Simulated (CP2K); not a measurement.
**AgSH (SMILES [SH][Ag]): GFN0-xTB**

What is the energy change on altering one bond length of AgSH at GFN0-xTB? 

The calculation is run with CP2K 2026.2.

3 further runs of the same task are left out: 3 set aside as unsound or not needed.

## 1. The structure to begin with

The species is AgSH (3 atoms), meant as a singlet with charge 0. SMILES: `[SH][Ag]`. The shape comes from GFN2-xTB, which is rough for such elements, and wasn't checked as a minimum.

Bond lengths: S1–Ag2 2.307 Å, S1–H3 1.329 Å. Angles: Ag2–S1–H3 95.7°.

## 2. A single-point energy at GFN0-xTB

mol.inp

```
&GLOBAL
  PROJECT_NAME mol
  RUN_TYPE ENERGY
  PRINT_LEVEL MEDIUM
&END GLOBAL

&FORCE_EVAL
  METHOD Quickstep
  &DFT
    ! Quickstep
    &QS
      METHOD XTB
      EPS_DEFAULT 1.0E-10
      &XTB
        GFN_TYPE 0
        CHECK_ATOMIC_CHARGES F
      &END XTB
    &END QS
    &POISSON
      PERIODIC NONE
      POISSON_SOLVER ANALYTIC
    &END POISSON
    ! self-consistent field
    &SCF
      SCF_GUESS ATOMIC
      EPS_SCF 1.0E-06
      MAX_SCF 150
      ADDED_MOS 4
      &DIAGONALIZATION
        ALGORITHM STANDARD
      &END DIAGONALIZATION
      &MIXING
        METHOD DIRECT_P_MIXING
        ALPHA 0.4
      &END MIXING
      &SMEAR ON
        METHOD FERMI_DIRAC
        ELECTRONIC_TEMPERATURE [K] 300
      &END SMEAR
    &END SCF
    &PRINT
      &MOMENTS
        PERIODIC F
        REFERENCE COM
        MAX_MOMENT 1
      &END MOMENTS
      &MO ON
        ENERGIES T
        OCCUPATION_NUMBERS T
        NDIGITS 6
        &EACH
          QS_SCF 0
        &END EACH
        ADD_LAST NUMERIC
      &END MO
      &HIRSHFELD OFF
      &END HIRSHFELD
    &END PRINT
  &END DFT
  ! structure
  &SUBSYS
    ! vacuum box
    &CELL
      ABC 18.4 17.2 17.3
      PERIODIC NONE
    &END CELL
    &COORD
      S     -0.449110    -0.641260    -0.326480
      Ag     1.433670     0.075270     0.797760
      H     -0.984560     0.565990    -0.471280
    &END COORD
    &TOPOLOGY
      &CENTER_COORDINATES
      &END CENTER_COORDINATES
    &END TOPOLOGY
  &END SUBSYS
&END FORCE_EVAL
```

Run with:

```
$ OMP_NUM_THREADS=1 cp2k.psmp -i mol.inp -o mol.out
```

The log of the run:

```text
CP2K| version string:                                       CP2K version 2026.2
 CP2K| Input file name                                                   mol.inp

 GLOBAL| Basis set file name                                           BASIS_SET
 GLOBAL| Potential file name                                           POTENTIAL
 GLOBAL| Coordinate file name                                      __STD_INPUT__
 GLOBAL| Method name                                                        CP2K
 GLOBAL| Project name                                                        mol
 GLOBAL| Run type                                                         ENERGY
 GLOBAL| FFT library                                                       FFTW3
 GLOBAL| Diagonalization library                                       ScaLAPACK
 GLOBAL| Global print level                                               MEDIUM
 GLOBAL| Total number of message passing processes                             1
 GLOBAL| Number of threads for this process                                    1
 GLOBAL| CPU model name                          Intel(R) Xeon(R) Platinum 8488C

 CELL| Volume [angstrom^3]:                                          5475.104000
 CELL| Vector a [angstrom]:      18.400     0.000     0.000   |a| =    18.400000
 CELL| Vector b [angstrom]:       0.000    17.200     0.000   |b| =    17.200000
 CELL| Vector c [angstrom]:       0.000     0.000    17.300   |c| =    17.300000
 CELL| Angle (b,c), alpha [degree]:                                    90.000000
 CELL| Angle (a,c), beta  [degree]:                                    90.000000
 CELL| Angle (a,b), gamma [degree]:                                    90.000000
 CELL| Numerically orthorhombic:                                             YES
 CELL| Periodicity                                                          NONE

 GENERATE|  Preliminary Number of Bonds generated:                             0
 GENERATE|  Achieved consistency in connectivity generation.

 xTB| Parameter file                                             xTB0_parameters
 xTB| Basis expansion STO-NG                                                   6
 xTB| Basis expansion STO-NG for Hydrogen                                      4
 xTB| Repulsive pair potential accuracy                               0.1000E-09
 xTB| Repulsive enhancement factor                                     -0.090000
 xTB| Halogen interaction potential                                            T
 xTB| Halogen interaction potential cutoff radius                         20.000
 xTB| Nonbonded interactions                                                   F
 xTB| vdW potential type:                                                  DFTD4
 xTB| D4 Dispersion: Parameter                                         dftd3.dat
 xTB| Huckel constants ks kp kd                        2.000     2.487     2.270
 xTB| Huckel constants ksp k2sh                                  2.243     1.124
 xTB| Mataga-Nishimoto exponent                                            2.000
 xTB| Repulsion potential exponent                                         1.500
 xTB| Coordination number scaling kcn(s) kcn(p) kc     0.006    -0.003    -0.005
 xTB| Electronegativity scaling                                            0.000
 xTB| Halogen potential scaling kxr kx2                          1.300     0.440
 xTB| SCC mixer:                                                       NONE
 xTB| tblite accuracy:                                                 1.000E+00
 xTB| tblite SCC mixer damping:                                            0.400
 xTB| tblite SCC mixer iterations:                                           250
 xTB| tblite SCC mixer memory:                                               250
 xTB| tblite SCC mixer solver:                                         GVD
 xTB| tblite SCC mixer omega0:                                         1.000E-02
 xTB| tblite SCC mixer min weight:                                     1.000E+00
 xTB| tblite SCC mixer max weight:                                     1.000E+05
 xTB| tblite SCC mixer weight factor:                                  1.000E-02

 vdW POTENTIAL|                                                   Pair Potential
 vdW POTENTIAL|          DFT-D4(Version 4.0)
 vdW POTENTIAL|          see
 vdW POTENTIAL|          E. Caldeweyher et al, PCCP 22: 8499 (2020)
 vdW POTENTIAL|          E. Caldeweyher et al, JCP 150: 154122 (2019)
 vdW POTENTIAL|          E. Caldeweyher et al, JCP 147: 034112 (2017)

 ATOMIC KIND INFORMATION

  1. Atomic kind: S                                     Number of atoms:       1

     Orbital Basis Set                                             Sulfur_STO-6G

       Number of orbital shell sets:                                           3
       Number of orbital shells:                                               3
       Number of primitive Cartesian functions:                               18
       Number of Cartesian basis functions:                                   10
       Number of spherical basis functions:                                    9
       Norm type:                                                              2

     AE Potential information for                                         Sulfur
       Gaussian exponent of the core charge distribution:               1.922338
       Electronic configuration (s p d ...):                       2   4   0   0

  2. Atomic kind: Ag                                    Number of atoms:       1

     Orbital Basis Set                                             Silver_STO-6G

       Number of orbital shell sets:                                           3
       Number of orbital shells:                                               3
       Number of primitive Cartesian functions:                               18
       Number of Cartesian basis functions:                                   10
       Number of spherical basis functions:                                    9
       Norm type:                                                              2

     AE Potential information for                                         Silver
       Gaussian exponent of the core charge distribution:               1.113834
       Electronic configuration (s p d ...):                       1   0  10   0

  3. Atomic kind: H                                     Number of atoms:       1

     Orbital Basis Set                                           Hydrogen_STO-4G

       Number of orbital shell sets:                                           2
       Number of orbital shells:                                               2
       Number of primitive Cartesian functions:                               16
       Number of Cartesian basis functions:                                    2
       Number of spherical basis functions:                                    2
       Norm type:                                                              2

     AE Potential information for                                       Hydrogen
       Gaussian exponent of the core charge distribution:              12.500000
       Electronic configuration (s p d ...):                       1   0   0   0

 MOLECULE KIND INFORMATION

 All atoms are their own molecule, skipping detailed information

 TOTAL NUMBERS AND MAXIMUM NUMBERS

  Total number of            - Atomic kinds:                                   3
                             - Atoms:                                          3
                             - Shell sets:                                     8
                             - Shells:                                         8
                             - Primitive Cartesian functions:                 52
                             - Cartesian basis functions:                     22
                             - Spherical basis functions:                     20

  Maximum angular momentum of the orbital basis functions:                     2

 MODULE QUICKSTEP: ATOMIC COORDINATES IN ANGSTROM

   Atom Kind Element         X             Y             Z       Z(eff)     Mass
      1    1 S    16      8.526335      7.996375      8.160280   6.0000  32.0650
      2    2 Ag   47     10.409115      8.712905      9.284520  11.0000 107.8682
      3    3 H     1      7.990885      9.203625      8.015480   1.0000   1.0079

                        added MOs                                         4    0
                        --------------------------------------------------------
                        Smear method:                                FERMI_DIRAC
                        Electronic temperature [K]:                        300.0
                        Electronic temperature [a.u.]:                  9.50E-04
                        Accuracy threshold:                             1.00E-10
                        --------------------------------------------------------
                        No outer SCF

 PW_GRID| Information for grid number                                          1
 PW_GRID| Cutoff [a.u.]                                                      1.0
 PW_GRID| spherical cutoff:                                                   NO
 PW_GRID|   Bounds   1             -7       7                Points:          15
 PW_GRID|   Bounds   2             -7       7                Points:          15
 PW_GRID|   Bounds   3             -7       7                Points:          15
 PW_GRID| Volume element (a.u.^3)   10.95         Volume (a.u.^3)     36947.8337
 PW_GRID| Grid span                                                    FULLSPACE

 POISSON| Solver                                                        ANALYTIC
 POISSON| Periodicity                                                       NONE

 EEQ| Molecular solver time[s]                                             0.000

 Extrapolation method: initial_guess

 Number of electrons:                                                         18
 Number of occupied orbitals:                                                  9
 Number of molecular orbitals:                                                13

 Number of orbital functions:                                                 20
 Number of independent orbital functions:                                     20

 MO| EIGENVALUES AND OCCUPATION NUMBERS
 MO|
 MO|  Index      Eigenvalue [a.u.]        Eigenvalue [eV]             Occupation
 MO|      1              -0.744553             -20.260312               2.000000
 MO|      2              -0.520651             -14.167642               2.000000
 MO|      3              -0.441080             -12.002390               2.000000
 MO|      4              -0.418850             -11.397497               2.000000
 MO|      5              -0.393890             -10.718279               2.000000
 MO|      6              -0.393884             -10.718141               2.000000
 MO|      7              -0.393708             -10.713344               2.000000
 MO|      8              -0.390838             -10.635230               2.000000
 MO|      9              -0.388039             -10.559088               2.000000
 MO|     10              -0.263528              -7.170956               0.000000
 MO|     11              -0.173411              -4.718765               0.000000
 MO|     12              -0.121375              -3.302784               0.000000
 MO|     13              -0.091149              -2.480287               0.000000
 MO| Sum:                                                              18.000000
 MO| E(Fermi):           -0.296454 a.u.         -8.066919 eV
 MO| Band gap:            0.124512 a.u.          3.388132 eV

 Diagonalization                       Time:      0.00             -8.1562071980
  Core Hamiltonian energy:                                     -8.17098640302676
  Repulsive potential energy:                                   0.01699153301353
  SRB Correction energy:                                        0.00000000000000
  Charge equilibration energy:                                 -0.00179527180789
  Dispersion energy:                                           -0.00041705617033
  Electronic entropic energy:                                  -0.00000000000000
  Fermi energy:                                                -0.29645383838710

  Total energy:                                                -8.15620719799144

 MULLIKEN POPULATION ANALYSIS

  # Atom   Element   Kind        Atomic population                    Net charge
       1     S          1                 6.595507                     -0.595507
       2     Ag         2                10.531279                      0.468721
       3     H          3                 0.873214                      0.126786
 # Total charge                          18.000000                     -0.000000

 TB_DIPOLE| Dipole type                                             non-periodic
 TB_DIPOLE| Ref. Point [Bohr]      18.82824228      16.16358214      17.04471133
 TB_DIPOLE| Moment [a.u.]           1.53939153       0.92391605       0.96110770
 TB_DIPOLE| Moment [Debye]          3.91274262       2.34836013       2.44289187
 TB_DIPOLE| Derivative [a.u.]       0.00000000       0.00000000       0.00000000

 MO| EIGENVALUES AND OCCUPATION NUMBERS
 MO|
 MO|  Index      Eigenvalue [a.u.]        Eigenvalue [eV]             Occupation
 MO|      1              -0.744553             -20.260312               2.000000
 MO|      2              -0.520651             -14.167642               2.000000
 MO|      3              -0.441080             -12.002390               2.000000
 MO|      4              -0.418850             -11.397497               2.000000
 MO|      5              -0.393890             -10.718279               2.000000
 MO|      6              -0.393884             -10.718141               2.000000
 MO|      7              -0.393708             -10.713344               2.000000
 MO|      8              -0.390838             -10.635230               2.000000
 MO|      9              -0.388039             -10.559088               2.000000
 MO|     10              -0.263528              -7.170956               0.000000
 MO|     11              -0.173411              -4.718765               0.000000
 MO|     12              -0.121375              -3.302784               0.000000
 MO|     13              -0.091149              -2.480287               0.000000
 MO| Sum:                                                              18.000000
 MO| E(Fermi):           -0.296454 a.u.         -8.066919 eV
 MO| Band gap:            0.124512 a.u.          3.388132 eV

 ENERGY| Total FORCE_EVAL ( QS ) energy [hartree]             -8.156207197991444

 MEMORY| Estimated peak process memory [MiB]                                 187

 -------------------------------------------------------------------------------
 ----                             MULTIGRID INFO                            ----
 -------------------------------------------------------------------------------
 total grid count     :          2756              cutoff [a.u.]            1.00

 -------------------------------------------------------------------------------
 -                                                                             -
 -                                T I M I N G                                  -
 -                                                                             -
 -------------------------------------------------------------------------------
 SUBROUTINE                       CALLS  ASD         SELF TIME        TOTAL TIME
                                MAXIMUM       AVERAGE  MAXIMUM  AVERAGE  MAXIMUM
 CP2K                                 1  1.0    0.004    0.004    0.018    0.018
 qs_init_subsys                       1  2.0    0.002    0.002    0.009    0.009
 qs_energies                          1  2.0    0.000    0.000    0.004    0.004
 parser_read_line                  1364  3.0    0.000    0.000    0.003    0.003
 parser_read_line_low                 3  4.0    0.003    0.003    0.003    0.003
 init_scf_run                         1  3.0    0.000    0.000    0.002    0.002
 scf_env_initial_rho_setup            1  4.0    0.000    0.000    0.001    0.001
 calculate_first_density_matrix       1  5.0    0.000    0.000    0.001    0.001
 qs_env_setup                         1  3.0    0.000    0.000    0.001    0.001
 calculate_dm_sparse                  2  5.5    0.000    0.000    0.001    0.001
 cp_dbcsr_plus_fm_fm_t                2  6.5    0.000    0.000    0.001    0.001
 scf_c_write_parameters               1  3.0    0.001    0.001    0.001    0.001
 qs_env_rebuild_pw_env                2  3.5    0.000    0.000    0.001    0.001
 pw_env_rebuild                       1  5.0    0.000    0.000    0.001    0.001
 do_nonscf                            1  3.0    0.000    0.000    0.001    0.001
 -------------------------------------------------------------------------------

 -------------------------------------------------------------------------------
```

It took 0.93 s on 1 thread of Intel Xeon Platinum 8488C (Sapphire Rapids), shared host; peak memory 0.19 GiB.

(Continued in part 2 of 2.)
